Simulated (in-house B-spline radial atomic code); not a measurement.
**I²⁸⁺: excited configurations**

Wanted: excitation energies of I²⁸⁺ as differences of total energies (ΔSCF).

Program: in-house B-spline radial atomic code version 1. Level of theory: Dirac-Hartree-Fock, average of configuration, Fermi nucleus, basis-set limit. These are calculated values, not measurements, unless marked.

## Step 1: The system

| Quantity | Value |
| --- | --- |
| element | iodine (Z = 53) |
| charge | +28 |
| electrons | 25 |
| configuration | [Ar] 3d7 |
| Hamiltonian | Dirac-Coulomb |
| nucleus | Fermi, rms radius 4.750 fm |

Outer shells as boxes (Hund's rule):

[Ar] 3d7
```
[Ar] core
3d [↑↓][↑↓][↑ ][↑ ][↑ ]
```

The boxes draw the filling by Hund's rule, which heavy ions in jj coupling don't follow; these runs average over all states of the configuration.

Settings of the run:

```ini
Z = 53
electrons = 25.0
configuration = [Ar] 3d7
hamiltonian = dirac
method = hf
spin_polarised = False
nucleus = fermi
rms_radius = 4.75
mass_number = 127
atomic_mass = 126.904472592
speed_of_light = 137.035999084
```

From the earlier run of the reference: total energy -6655.480697 hartree. Levels, eight at most:

| orbital | occupation | energy (eV) | <r> (bohr) |
| --- | --- | --- | --- |
| 2s1/2 | 2 | -6339.32 | 0.1161 |
| 2p1/2 | 2 | -6007.43 | 0.09809 |
| 2p3/2 | 4 | -5705.28 | 0.1036 |
| 3s1/2 | 2 | -2074.13 | 0.3013 |
| 3p1/2 | 2 | -1936.99 | 0.2903 |
| 3p3/2 | 4 | -1873.24 | 0.3000 |
| 3d3/2 | 2.8 | -1656.82 | 0.2672 |
| 3d5/2 | 4.2 | -1643.14 | 0.2703 |

## Step 2: Run with [Ar] 3d6 7d1

The settings differ from step 1 so:

```diff
@@ -2,3 +2,3 @@
 electrons = 25.0
-configuration = [Ar] 3d7
+configuration = [Ar] 3d6 7d1
 hamiltonian = dirac
```

From the run's result record (rounded, not every field):

```text
status: converged
scf [iteration, energy, orbital gradient]:
  - [1, -6556.33427913, 3.26]
  - [2, -6603.21138805, 0.547]
  - [3, -6604.1085022, 0.237]
  - [4, -6604.27310911, 0.103]
  - [5, -6604.30897616, 0.0155]
  - [6, -6604.30978491, 0.000119]
  - [7, -6604.30978496, 4.32e-06]
  - [8, -6604.30978496, 1.39e-07]
energy [hartree]: {"total": -6604.30978496, "kinetic": 7025.71630028, "nuclear": -14947.1888747, "coulomb": 1451.44881431, "exact_exchange": -134.286024866}
breit [hartree]: {"gaunt": 5.746515, "retardation": -0.5778283, "frequency_dependence": -0.05805548}
qed [hartree]: {"self_energy": 4.097503, "uehling": -0.5598144, "wichmann_kroll": 0.01282063}
recoil [hartree]: 0.02005045
total_with_corrections [hartree]: -6595.62859467
orbitals [hartree, bohr; first row names the columns]:
  - ["name", "occ", "eps", "<r>"]
  - ["1s1/2", 2.0, -1270.2078, 0.027216]
  - ["2s1/2", 2.0, -236.05793, 0.11601]
  - ["2p1/2", 2.0, -223.8899, 0.097999]
  - ["2p3/2", 4.0, -212.77382, 0.10354]
  - ["3s1/2", 2.0, -78.460844, 0.29922]
  - ["3p1/2", 2.0, -73.440836, 0.28804]
  - ["3p3/2", 4.0, -71.056513, 0.29757]
  - ["3d3/2", 2.4, -63.377452, 0.26411]
  - ["3d5/2", 3.6, -62.862595, 0.26708]
  - ["7d3/2", 0.4, -9.3150752, 2.2346]
  - ["7d5/2", 0.6, -9.2897861, 2.241]
sum_r [bohr^k]: {"-1": 282.0265, "1": 7.095201, "2": 7.038412}
energy_minus_base [hartree]: 51.1709118
energy_minus_base_with_corrections [hartree]: 51.146636
```

Wall time 0.63 s (1 thread, shared host).

energy_minus_base is the energy less that of the reference run.

Radial density 4πr²n(r) and radial functions P(r) = rR(r):

| r (bohr) | 4πr²n | 3d5/2 | 7d5/2 |
| --- | --- | --- | --- |
| 0.00253 | 9.252 | 0.0001 | 0.0000 |
| 0.00387 | 17.58 | 0.0003 | 0.0001 |
| 0.00590 | 30.88 | 0.0010 | 0.0003 |
| 0.00901 | 48.61 | 0.0034 | 0.0009 |
| 0.0138 | 64.98 | 0.0112 | 0.0031 |
| 0.0210 | 69.42 | 0.0346 | 0.0096 |
| 0.0321 | 61.81 | 0.1018 | 0.0280 |
| 0.0489 | 65.55 | 0.2715 | 0.0737 |
| 0.0747 | 85.25 | 0.6396 | 0.1683 |
| 0.114 | 71.76 | 1.2473 | 0.3006 |
| 0.174 | 50.50 | 1.8644 | 0.3391 |
| 0.266 | 56.89 | 1.9063 | 0.0356 |
| 0.406 | 22.72 | 1.1290 | -0.4212 |
| 0.620 | 1.373 | 0.2963 | 0.0169 |
| 0.946 | 0.1814 | 0.0225 | 0.4220 |
| 1.44 | 0.4041 | 0.0002 | -0.6355 |
| 2.20 | 0.5410 | 0.0001 | 0.7318 |
| 3.37 | 0.1293 | 0.0001 | 0.3616 |
| 5.14 | 2.937e-05 | 0.0000 | 0.0055 |
| 7.84 | 2.715e-10 | 0.0000 | 0.0000 |

On the record's full grid the radial density has clear maxima near r = 0.021, 0.075, 0.27, 1.4, 2.7 bohr.

X-ray form factor of the spherical density:

| sinθ/λ (1/Å) | f (electrons) |
| --- | --- |
| 0 | 25.000 |
| 0.1 | 24.544 |
| 0.2 | 23.705 |
| 0.3 | 23.084 |
| 0.4 | 22.490 |
| 0.6 | 20.647 |
| 0.8 | 18.528 |
| 1 | 16.219 |
| 1.4 | 12.021 |
| 1.8 | 8.946 |
| 2.5 | 6.203 |
| 4 | 3.947 |
| 6 | 2.068 |

## Step 3: Run with [Ne] 3s2 3p5 3d8

The settings differ from step 2 so:

```diff
@@ -2,3 +2,3 @@
 electrons = 25.0
-configuration = [Ar] 3d6 7d1
+configuration = [Ne] 3s2 3p5 3d8
 hamiltonian = dirac
```

Results of the run:

```text
status: converged
scf [iteration, energy, orbital gradient]:
  - [1, -6595.93357543, 3.36]
  - [2, -6644.4409078, 0.72]
  - [3, -6645.87396402, 0.289]
  - [4, -6646.11858899, 0.119]
  - [5, -6646.16640962, 0.0221]
  - [6, -6646.16807599, 0.000241]
  - [7, -6646.16807622, 4.5e-06]
  - [8, -6646.16807622, 1.66e-07]
energy [hartree]: {"total": -6646.16807622, "kinetic": 7064.69244534, "nuclear": -15095.6815599, "coulomb": 1522.13404069, "exact_exchange": -137.313002391}
breit [hartree]: {"gaunt": 5.730787, "retardation": -0.5755332, "frequency_dependence": -0.05644383}
qed [hartree]: {"self_energy": 4.091863, "uehling": -0.5594698, "wichmann_kroll": 0.01281208}
recoil [hartree]: 0.01998943
total_with_corrections [hartree]: -6637.5040714
orbitals [hartree, bohr; first row names the columns]:
  - ["name", "occ", "eps", "<r>"]
  - ["1s1/2", 2.0, -1267.2174, 0.027212]
  - ["2s1/2", 2.0, -232.7495, 0.11609]
  - ["2p1/2", 2.0, -220.5798, 0.098187]
  - ["2p3/2", 4.0, -209.46432, 0.10376]
  - ["3s1/2", 2.0, -75.929787, 0.30168]
  - ["3p1/2", 1.6667, -71.118159, 0.29047]
  - ["3p3/2", 3.3333, -68.787031, 0.30018]
  - ["3d3/2", 3.2, -60.638708, 0.26777]
  - ["3d5/2", 4.8, -60.140101, 0.27081]
sum_r [bohr^k]: {"-1": 284.8283, "1": 5.142872, "2": 1.506251}
energy_minus_base [hartree]: 9.31262052
energy_minus_base_with_corrections [hartree]: 9.2711593
```

It took 0.46 s on 1 thread, shared host.

## Step 4: Run with [Ar] 3d6 7p1

The settings differ from step 3 so:

```diff
@@ -2,3 +2,3 @@
 electrons = 25.0
-configuration = [Ne] 3s2 3p5 3d8
+configuration = [Ar] 3d6 7p1
 hamiltonian = dirac
```

Results of the run:

```text
status: converged
scf [iteration, energy, orbital gradient]:
  - [1, -6556.82980194, 3.27]
  - [2, -6603.54270419, 0.589]
  - [3, -6604.5995469, 0.251]
  - [4, -6604.78890647, 0.107]
  - [5, -6604.8286014, 0.0168]
  - [6, -6604.82966596, 0.000154]
  - [7, -6604.82966603, 2.35e-06]
  - [8, -6604.82966603, 3.9e-08]
energy [hartree]: {"total": -6604.82966603, "kinetic": 7026.36555822, "nuclear": -14948.4137382, "coulomb": 1451.50887034, "exact_exchange": -134.290356353}
breit [hartree]: {"gaunt": 5.748798, "retardation": -0.5781598, "frequency_dependence": -0.05812878}
qed [hartree]: {"self_energy": 4.097651, "uehling": -0.5598169, "wichmann_kroll": 0.01282072}
recoil [hartree]: 0.02005425
total_with_corrections [hartree]: -6596.14644722
orbitals [hartree, bohr; first row names the columns]:
  - ["name", "occ", "eps", "<r>"]
  - ["1s1/2", 2.0, -1270.1916, 0.027216]
  - ["2s1/2", 2.0, -236.05801, 0.11601]
  - ["2p1/2", 2.0, -223.88888, 0.097999]
  - ["2p3/2", 4.0, -212.77331, 0.10354]
  - ["3s1/2", 2.0, -78.459061, 0.29921]
  - ["3p1/2", 2.0, -73.44013, 0.28801]
  - ["3p3/2", 4.0, -71.055535, 0.29755]
  - ["3d3/2", 2.4, -63.375725, 0.26411]
  - ["3d5/2", 3.6, -62.860806, 0.26707]
  - ["7p1/2", 0.33333, -9.8944644, 2.1685]
  - ["7p3/2", 0.66667, -9.7823859, 2.1937]
sum_r [bohr^k]: {"-1": 282.0497, "1": 7.041874, "2": 6.745413}
energy_minus_base [hartree]: 50.6510307
energy_minus_base_with_corrections [hartree]: 50.6287835
```

Run time: 0.59 s. Hardware: 1 thread, shared host.

## Step 5: [Ar] 3d6 7s1

The settings differ from step 4 so:

```diff
@@ -2,3 +2,3 @@
 electrons = 25.0
-configuration = [Ar] 3d6 7p1
+configuration = [Ar] 3d6 7s1
 hamiltonian = dirac
```

Results of the run:

```text
status: converged
scf [iteration, energy, orbital gradient]:
  - [1, -6557.20301449, 3.26]
  - [2, -6603.96757074, 0.556]
  - [3, -6604.98413798, 0.237]
  - [4, -6605.16743607, 0.102]
  - [5, -6605.2062513, 0.0168]
  - [6, -6605.20724789, 0.000142]
  - [7, -6605.20724795, 2.44e-06]
  - [8, -6605.20724795, 4.77e-08]
energy [hartree]: {"total": -6605.20724796, "kinetic": 7026.93732162, "nuclear": -14949.4880247, "coulomb": 1451.64005463, "exact_exchange": -134.296599535}
breit [hartree]: {"gaunt": 5.747696, "retardation": -0.5777923, "frequency_dependence": -0.05803581}
qed [hartree]: {"self_energy": 4.099803, "uehling": -0.5601055, "wichmann_kroll": 0.01282721}
recoil [hartree]: 0.02006489
total_with_corrections [hartree]: -6596.52279012
orbitals [hartree, bohr; first row names the columns]:
  - ["name", "occ", "eps", "<r>"]
  - ["1s1/2", 2.0, -1270.1918, 0.027216]
  - ["2s1/2", 2.0, -236.05704, 0.11601]
  - ["2p1/2", 2.0, -223.88482, 0.097999]
  - ["2p3/2", 4.0, -212.76901, 0.10354]
  - ["3s1/2", 2.0, -78.455451, 0.29918]
  - ["3p1/2", 2.0, -73.432293, 0.28802]
  - ["3p3/2", 4.0, -71.047604, 0.29755]
  - ["3d3/2", 2.4, -63.368519, 0.2641]
  - ["3d5/2", 3.6, -62.853566, 0.26707]
  - ["7s1/2", 1.0, -10.197316, 2.1364]
sum_r [bohr^k]: {"-1": 282.0699, "1": 6.992903, "2": 6.49694}
energy_minus_base [hartree]: 50.2734488
energy_minus_base_with_corrections [hartree]: 50.2524406
```

It took 0.55 s on 1 thread, shared host.

## Step 6: Run with [Ar] 3d6 6p1

The settings differ from step 5 so:

```diff
@@ -2,3 +2,3 @@
 electrons = 25.0
-configuration = [Ar] 3d6 7s1
+configuration = [Ar] 3d6 6p1
 hamiltonian = dirac
```

Results of the run:

```text
status: converged
scf [iteration, energy, orbital gradient]:
  - [1, -6560.78854229, 3.26]
  - [2, -6607.39441858, 0.602]
  - [3, -6608.47315992, 0.256]
  - [4, -6608.66570731, 0.109]
  - [5, -6608.70582559, 0.0169]
  - [6, -6608.70692925, 0.000153]
  - [7, -6608.70692932, 2.28e-06]
  - [8, -6608.70692932, 3.9e-08]
energy [hartree]: {"total": -6608.70692932, "kinetic": 7030.34042153, "nuclear": -14961.5414274, "coulomb": 1456.82439865, "exact_exchange": -134.330322137}
breit [hartree]: {"gaunt": 5.751409, "retardation": -0.5786328, "frequency_dependence": -0.0581714}
qed [hartree]: {"self_energy": 4.097688, "uehling": -0.5598106, "wichmann_kroll": 0.0128206}
recoil [hartree]: 0.02006362
total_with_corrections [hartree]: -6600.02156243
orbitals [hartree, bohr; first row names the columns]:
  - ["name", "occ", "eps", "<r>"]
  - ["1s1/2", 2.0, -1269.9472, 0.027216]
  - ["2s1/2", 2.0, -235.82937, 0.11601]
  - ["2p1/2", 2.0, -223.65811, 0.098002]
  - ["2p3/2", 4.0, -212.54336, 0.10354]
  - ["3s1/2", 2.0, -78.249913, 0.29925]
  - ["3p1/2", 2.0, -73.230599, 0.28805]
  - ["3p3/2", 4.0, -70.846858, 0.29759]
  - ["3d3/2", 2.4, -63.162856, 0.26416]
  - ["3d5/2", 3.6, -62.648213, 0.26713]
  - ["6p1/2", 0.33333, -13.820452, 1.5451]
  - ["6p3/2", 0.66667, -13.635517, 1.5665]
sum_r [bohr^k]: {"-1": 282.2973, "1": 6.416637, "2": 4.131207}
energy_minus_base [hartree]: 46.7737674
energy_minus_base_with_corrections [hartree]: 46.7536683
```

It took 0.59 s on 1 thread, shared host.

## Step 7: Energies above the reference

| net move | configuration | energy above the reference (eV) | with Breit, QED, recoil (eV) | largest <r> (bohr) |
| --- | --- | --- | --- | --- |
| 3p → 3d | [Ne] 3s2 3p5 3d8 | 253.41 | 252.28 | 0.302 |
| 3d → 6p | [Ar] 3d6 6p1 | 1272.78 | 1272.23 | 1.57 |
| 3d → 7s | [Ar] 3d6 7s1 | 1368.01 | 1367.44 | 2.14 |
| 3d → 7p | [Ar] 3d6 7p1 | 1378.28 | 1377.68 | 2.19 |
| 3d → 7d | [Ar] 3d6 7d1 | 1392.43 | 1391.77 | 2.24 |

Quantum defects of the promoted electron, δ = n − ζ/√(−2ε) with ζ = 29 and ε its orbital energy in hartree:

| promotion | δ |
| --- | --- |
| 3d → 6p | 0.459 |
| 3d → 7s | 0.578 |
| 3d → 7p | 0.456 |
| 3d → 7d | 0.276 |

What this shows: At the bottom stands 3p → 3d (253.41 eV), at the top 3d → 7d (1392.43 eV). Two partly filled shells share a symmetry and can mix in the average, which may lower the energy, for: 3d → 7d. These are averages over configurations, without correlation, not spectroscopic levels.
